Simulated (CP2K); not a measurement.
# BSiNH4O (SMILES NB1O[SiH2]1) at AM1

Aim: the vertical singlet–triplet gap of BSiNH4O at AM1, from 2 runs. 

The calculation is run with CP2K 2026.2.

3 further runs of the same task are left out: 1 that didn't finish, 2 set aside as unsound or not needed.

### Step 1. The structure to begin with

BSiNH4O: 8 atoms, total charge 0, spin state singlet. As SMILES, `NB1O[SiH2]1`. The shape is that of a GFN2-xTB optimisation.

Bond lengths: N1–B2 1.381 Å, B2–O3 1.365 Å, B2–Si4 1.875 Å, O3–Si4 1.747 Å, N1–H5 1.004 Å, N1–H6 1.007 Å, Si4–H7 1.461 Å, Si4–H8 1.461 Å. Some angles: N1–B2–O3 132.4°, N1–B2–Si4 164.7°, O3–B2–Si4 63.0°, B2–O3–Si4 72.9°, B2–Si4–O3 44.1°, B2–N1–H5 124.9°, B2–N1–H6 121.7°, B2–Si4–H7 123.0°, B2–Si4–H8 123.1°, O3–Si4–H7 106.5°.

### Step 2. Energy and forces at AM1

molecule.inp

```
&GLOBAL
 PROJECT_NAME molecule
 RUN_TYPE ENERGY_FORCE
 PRINT_LEVEL MEDIUM
&END GLOBAL

&FORCE_EVAL
 METHOD QS
 &DFT
  # Quickstep
  &QS
   METHOD AM1
   EPS_DEFAULT 1.0E-10
   &SE
    &COULOMB
     CUTOFF [angstrom] 50
     RC_RANGE [angstrom] 0
    &END COULOMB
    &EXCHANGE
     CUTOFF [angstrom] 50
     RC_RANGE [angstrom] 0
    &END EXCHANGE
   &END SE
  &END QS
  &POISSON
   PERIODIC NONE
   POISSON_SOLVER ANALYTIC
  &END POISSON
  # self-consistent field
  &SCF
   SCF_GUESS ATOMIC
   EPS_SCF 1.0E-06
   MAX_SCF 150
   ADDED_MOS 2
   &DIAGONALIZATION
    ALGORITHM STANDARD
   &END DIAGONALIZATION
   &MIXING
    METHOD DIRECT_P_MIXING
    ALPHA 0.4
   &END MIXING
  &END SCF
  &PRINT
   &MOMENTS
    PERIODIC F
    REFERENCE COM
    MAX_MOMENT 1
   &END MOMENTS
   &MO ON
    ENERGIES T
    OCCUPATION_NUMBERS T
    NDIGITS 6
    &EACH
     QS_SCF 0
    &END EACH
    ADD_LAST NUMERIC
   &END MO
   &HIRSHFELD OFF
   &END HIRSHFELD
  &END PRINT
 &END DFT
 # structure
 &SUBSYS
  &CELL
   ABC 12.7 14.9 12.4
   PERIODIC NONE
  &END CELL
  &COORD
   SCALED T
   N    0.42690787   0.60865235   0.47347782
   B    0.46363465   0.52556644   0.50544879
   O    0.51124882   0.49661812   0.59781411
   Si   0.50025748   0.40380604   0.51240927
   H    0.39272677   0.62165570   0.40218589
   H    0.43255039   0.66289195   0.52155524
   H    0.60727323   0.37129866   0.49388427
   H    0.43767165   0.33710805   0.57025927
  &END COORD
 &END SUBSYS
 &PRINT
  &FORCES ON
  &END FORCES
 &END PRINT
&END FORCE_EVAL
```

Launch:

```bash
$ OMP_NUM_THREADS=1 cp2k.psmp -i molecule.inp > molecule.out 2>&1
```

Log, shortened:

```text
CP2K| version string:                                       CP2K version 2026.2
[...]
 GLOBAL| Method name                                                        CP2K
[...]
 GLOBAL| Run type                                                   ENERGY_FORCE
[...]
                             - Atoms:                                          8
[...]
                             - Spherical basis functions:                     20
[...]
 Number of electrons:                                                         22
[...]
     1 P_Mix/Diag. 0.40E+00    0.0     0.73320104       -21.5685029092 -2.16E+01
[...]
    18 DIIS/Diag.  0.30E-06    0.0     0.00000095       -27.0629969041 -7.20E-11
  *** SCF run converged in    18 steps ***
  Core-core repulsion energy [eV]:                           1199.70521224959725
  Core Hamiltonian energy [eV]:                             -1183.32196840978077
  Two-electron integral energy [eV]:                        -1505.60968181334351
  Electronic energy [eV]:                                   -1936.12680931645241
  Total energy [eV]:                                         -736.42159706685516
  Atomic reference energy [eV]:                               733.91701275603600
  Heat of formation [kcal/mol]:                               -57.75709087475359
[...]
 SE_DIPOLE| Moment [Debye]          1.25596823      -0.82273931       2.41390161
 SE_DIPOLE| Derivative [a.u.]       0.00000000       0.00000000       0.00000000
 ENERGY| Total FORCE_EVAL ( QS ) energy [hartree]            -27.062996904123420
 FORCES| Atomic forces [hartree/bohr]
 FORCES|   Atom     x               y               z               |f|
 FORCES|      1  9.40963417E-03 -1.90647050E-02  1.11314658E-02   2.39982025E-02
 FORCES|      2 -1.19547622E-02  2.24519197E-02 -1.49815984E-02   2.95203883E-02
 FORCES|      3 -6.10861764E-04  6.85341013E-02  3.53607644E-02   7.71212023E-02
 FORCES|      4 -2.09694390E-03 -3.37158402E-02 -2.30961407E-02   4.09217152E-02
 FORCES|      5  1.02690593E-02 -1.56510994E-02  1.49557526E-02   2.39600715E-02
 FORCES|      6  2.21041578E-03 -1.88344771E-02 -5.06895562E-03   1.96295129E-02
 FORCES|      7 -4.01751266E-03 -1.95998708E-03 -8.97762607E-03   1.00289445E-02
 FORCES|      8 -3.20902872E-03 -1.75991220E-03 -9.32366202E-03   1.00162782E-02
 FORCES| Sum     3.60822483E-16 -8.32667268E-17  5.55111512E-17
 FORCES| Total atomic force                                       3.74443187E-16
[...]
```

It took 0.22 s on 1 thread of Arm Neoverse V2, shared host.

### Step 3. The triplet, same level

run.inp

```
&GLOBAL
    PROJECT run
    RUN_TYPE ENERGY_FORCE
    PRINT_LEVEL MEDIUM
&END

&FORCE_EVAL
    METHOD QS
    &DFT
        CHARGE 0
        MULTIPLICITY 3
        UNRESTRICTED_KOHN_SHAM T
        &QS
            METHOD AM1
            EPS_DEFAULT 1.0E-10
            &SE
                &COULOMB
                    CUTOFF [angstrom] 50
                    RC_RANGE [angstrom] 0
                &END
                &EXCHANGE
                    CUTOFF [angstrom] 50
                    RC_RANGE [angstrom] 0
                &END
            &END
        &END
        &POISSON
            PERIODIC NONE
            POISSON_SOLVER ANALYTIC
        &END
        &SCF
            SCF_GUESS ATOMIC
            EPS_SCF 1.0E-06
            MAX_SCF 80
            ADDED_MOS 2
            &DIAGONALIZATION
                ALGORITHM STANDARD
            &END
            &MIXING
                METHOD DIRECT_P_MIXING
                ALPHA 0.4
            &END
        &END
        # extra output
        &PRINT
            &MOMENTS
                PERIODIC F
                REFERENCE COM
                MAX_MOMENT 1
            &END
            &MO ON
                ENERGIES T
                OCCUPATION_NUMBERS T
                NDIGITS 6
                &EACH
                    QS_SCF 0
                &END
                ADD_LAST NUMERIC
            &END
            &HIRSHFELD OFF
            &END
        &END
    &END
    # atoms, cell and kinds
    &SUBSYS
        # vacuum box
        &CELL
            ABC [angstrom] 12.7 14.9 12.4
            PERIODIC NONE
        &END
        &COORD
            SCALED T
            N    0.42690787   0.60865235   0.47347782
            B    0.46363465   0.52556644   0.50544879
            O    0.51124882   0.49661812   0.59781411
            Si   0.50025748   0.40380604   0.51240927
            H    0.39272677   0.62165570   0.40218589
            H    0.43255039   0.66289195   0.52155524
            H    0.60727323   0.37129866   0.49388427
            H    0.43767165   0.33710805   0.57025927
        &END
    &END
    # extra output
    &PRINT
        &FORCES ON
        &END
    &END
&END
```

Launch:

```bash
$ OMP_NUM_THREADS=1 cp2k.psmp run.inp > run.out
```

Log, shortened:

```text
CP2K| version string:                                       CP2K version 2026.2
[...]
 GLOBAL| Method name                                                        CP2K
[...]
 GLOBAL| Run type                                                   ENERGY_FORCE
[...]
                             - Atoms:                                          8
[...]
                             - Spherical basis functions:                     20
[...]
 Number of electrons:                                                         12
[...]
     1 P_Mix/Diag. 0.40E+00    0.0     0.46902595       -21.5685029092 -2.16E+01
[...]
    21 DIIS/Diag.  0.21E-06    0.0     0.00000049       -27.0198043032 -1.32E-11
  *** SCF run converged in    21 steps ***
  Core-core repulsion energy [eV]:                           1199.70521224959725
  Core Hamiltonian energy [eV]:                             -1179.91565456419221
  Two-electron integral energy [eV]:                        -1510.07164861982096
  Electronic energy [eV]:                                   -1934.95147887410258
  Total energy [eV]:                                         -735.24626662450521
  Atomic reference energy [eV]:                               733.91701275603600
  Heat of formation [kcal/mol]:                               -30.65332484322974
[...]
 ENERGY| Total FORCE_EVAL ( QS ) energy [hartree]            -27.019804303239162
 FORCES| Atomic forces [hartree/bohr]
 FORCES|   Atom     x               y               z               |f|
 FORCES|      1  6.43437411E-03 -1.97829883E-02  3.98350893E-03   2.11810325E-02
 FORCES|      2 -2.18156664E-02  1.15972626E-01  1.26227215E-02   1.18679848E-01
 FORCES|      3 -1.38645084E-02  2.84037230E-02 -1.62807778E-02   3.55536186E-02
 FORCES|      4  1.94190212E-02 -8.98327792E-02 -4.15849407E-03   9.20017374E-02
 FORCES|      5  9.72618638E-03 -1.33262482E-02  1.49745400E-02   2.22805844E-02
 FORCES|      6  1.72606896E-03 -1.72642144E-02 -5.33028631E-03   1.81506024E-02
 FORCES|      7 -1.85014306E-03 -2.32972643E-03 -2.46797806E-03   3.86543274E-03
 FORCES|      8  2.24667123E-04 -1.84039217E-03 -3.34323423E-03   3.82292215E-03
 FORCES| Sum    -2.08166817E-16  5.27355937E-16  6.66133815E-16
 FORCES| Total atomic force                                       8.74741086E-16
[...]
```

Run time: 0.24 s. Hardware: 1 thread of Arm Neoverse V2, shared host.

### Step 4. Outcome

Level: AM1.

| quantity | value |
| --- | --- |
| singlet: total energy | -27.06300 Eh |
| singlet: dipole moment | 2.84 D |
| singlet: HOMO energy | -9.23 eV |
| singlet: LUMO energy | -0.41 eV |
| singlet: HOMO–LUMO gap | 8.81 eV |
| singlet: heat of formation at this unrelaxed shape | -57.8 kcal/mol |
| singlet: largest force on an atom | 3.966 eV/Å |
| triplet: total energy | -27.01980 Eh |
| triplet: dipole moment | 2.24 D |
| triplet: HOMO energy (highest over α and β) | -8.10 eV |
| triplet: LUMO energy (lowest over α and β) | -1.57 eV |
| triplet: heat of formation at this unrelaxed shape | -30.7 kcal/mol |
| triplet: largest force on an atom | 6.103 eV/Å |
| vertical energy of the triplet above the singlet | 1.175 eV |

What this shows: At this shape the triplet lies 1.18 eV (113 kJ/mol) above the singlet. The largest force (singlet) is 3.97 eV/Å: the shape isn't a stationary point for this species at this level.
